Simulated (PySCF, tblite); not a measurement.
# C4H14AlNSi2: geometry, infrared bands and NMR shifts

Wanted: the infrared bands and NMR shifts of C4H14AlNSi2 (`C=C[Si@H](C)[N]([AlH2])C[SiH3]`), by calculation.

The runs use tblite 0.8.0 and PySCF 2.14.0, with density-fitted response routines of our own; the level of theory stands in each step. All values are computed, except where a source is named. Atoms are numbered from 0 throughout.

## 1. Starting geometry

22 atoms, charge 0, multiplicity 1; geometry from: force field or distance geometry start.

Bonds of the start (Å): C0–C1 1.32, C1–Si2 1.82, Si2–C3 1.90, Si2–N4 1.79, N4–Al5 1.92, N4–C6 1.46, C6–Si7 1.85, C0–H8 1.09, C0–H9 1.08, C1–H10 1.08, Si2–H11 1.47, C3–H12 1.12, C3–H13 1.11, C3–H14 1.10, Al5–H15 1.59, Al5–H16 1.59, C6–H17 1.09, C6–H18 1.12, Si7–H19 1.47, Si7–H20 1.49, Si7–H21 1.47.

## 2. Relaxing the molecule with GFN2-xTB

Job settings and geometry (Å):

```
{"job": {"kind": "relax", "xc": "GFN2-xTB", "basis": "xTB"}, "charge": 0, "multiplicity": 1}
C     -3.340600    -1.032300     0.126700
C     -2.035400    -1.206600     0.123700
Si    -0.880500     0.190600     0.334100
C     -1.783000     1.694500    -0.396300
N      0.686000    -0.039600    -0.510900
Al     1.168000    -1.889400    -0.309700
C      1.643500     0.717600     0.285400
Si     3.383500     0.664400    -0.344100
H     -3.808300    -0.057800     0.238700
H     -4.013500    -1.875400     0.013900
H     -1.649300    -2.205700     0.017900
H     -0.665400     0.495000     1.752400
H     -2.777700     1.720300     0.127400
H     -1.981100     1.570600    -1.476700
H     -1.251600     2.620900    -0.125800
H      2.711000    -2.276300    -0.387900
H      0.118300    -3.058900    -0.541600
H      1.300200     1.749300     0.319500
H      1.564600     0.280400     1.311400
H      3.489000     1.012800    -1.764200
H      4.181800     1.615900     0.473900
H      3.930200    -0.670900    -0.070400
```

On the command line:

```console
$ OMP_NUM_THREADS=1 python probes_run.py task.json out
```

One launch serves the whole session: the jobs run in the order shown.

**Question.** This job is followed by: GFN2-xTB harmonic vibrations, gas phase; GIAO PBE0/pcSseg-1 NMR shielding, non-relativistic, gas phase. What will the session give for the following? strongest single infrared mode (GFN2-xTB); zero-point energy (GFN2-xTB); 13C shifts against TMS (PBE0/pcSseg-1); 1H shifts against TMS (PBE0/pcSseg-1, means over atoms taken as alike); 29Si shifts against TMS (PBE0/pcSseg-1); 15N shifts against NH3 (PBE0/pcSseg-1); 27Al shifts against AlH4- (PBE0/pcSseg-1); surface potential, least and greatest.

The runs gave:

```
                                                              quantity                                                     value
                             strongest single infrared mode (GFN2-xTB)                                     1751 cm⁻¹, 445 km/mol
                                          zero-point energy (GFN2-xTB)                                             96.8 kcal/mol
                                13C shifts against TMS (PBE0/pcSseg-1)                              144.5, 143.5, 31.0, -2.0 ppm
1H shifts against TMS (PBE0/pcSseg-1, means over atoms taken as alike)  6.54, 6.26, 5.67, 5.31, 5.19, 4.27, 3.10, 2.88, 0.27 ppm
                               29Si shifts against TMS (PBE0/pcSseg-1)                                          -18.1, -60.9 ppm
                                15N shifts against NH3 (PBE0/pcSseg-1)                                                  35.4 ppm
                             27Al shifts against AlH4- (PBE0/pcSseg-1)                                                 125.1 ppm
                                 surface potential, least and greatest                                        -0.78 V and 1.17 V
```

**Reading.** Relaxing lowered the energy by 1.435 eV in 165 steps; the close pair that moved most is N4–Al5, from 1.922 to 1.819 Å. The lowest mode is slightly imaginary (16i cm⁻¹), a soft motion within the noise of the Hessian, so the minimum is not strictly shown. The strongest single mode, at 1751 cm⁻¹, moves mainly H16 and H15. GFN2-xTB is a fitted tight-binding method: band positions and strengths are rough. Its intensities can rank the bands wrongly. C1 (alkene CH) lies farthest downfield among carbon, at 144.5 ppm; an sp2 carbon of a C=C bond. At PBE0/pcSseg-1: The widest tensor belongs to C0: span 251 ppm, with a paramagnetic part of -208 ppm. By nearest atom (PBE0/pcSseg-1), the HOMO sits on N4 58 %; H15, H16, H17 about 6 % each and the LUMO on C0, C1 about 15 % each; Al5 14 %.

Wall-clock, with 22 atoms in the input: PBE0/pcSseg-1 NMR shielding in PySCF, 72 s, on one thread of Arm Neoverse V1. Time covers all that its run computed. The hosts were shared with other jobs, which can slow a run.
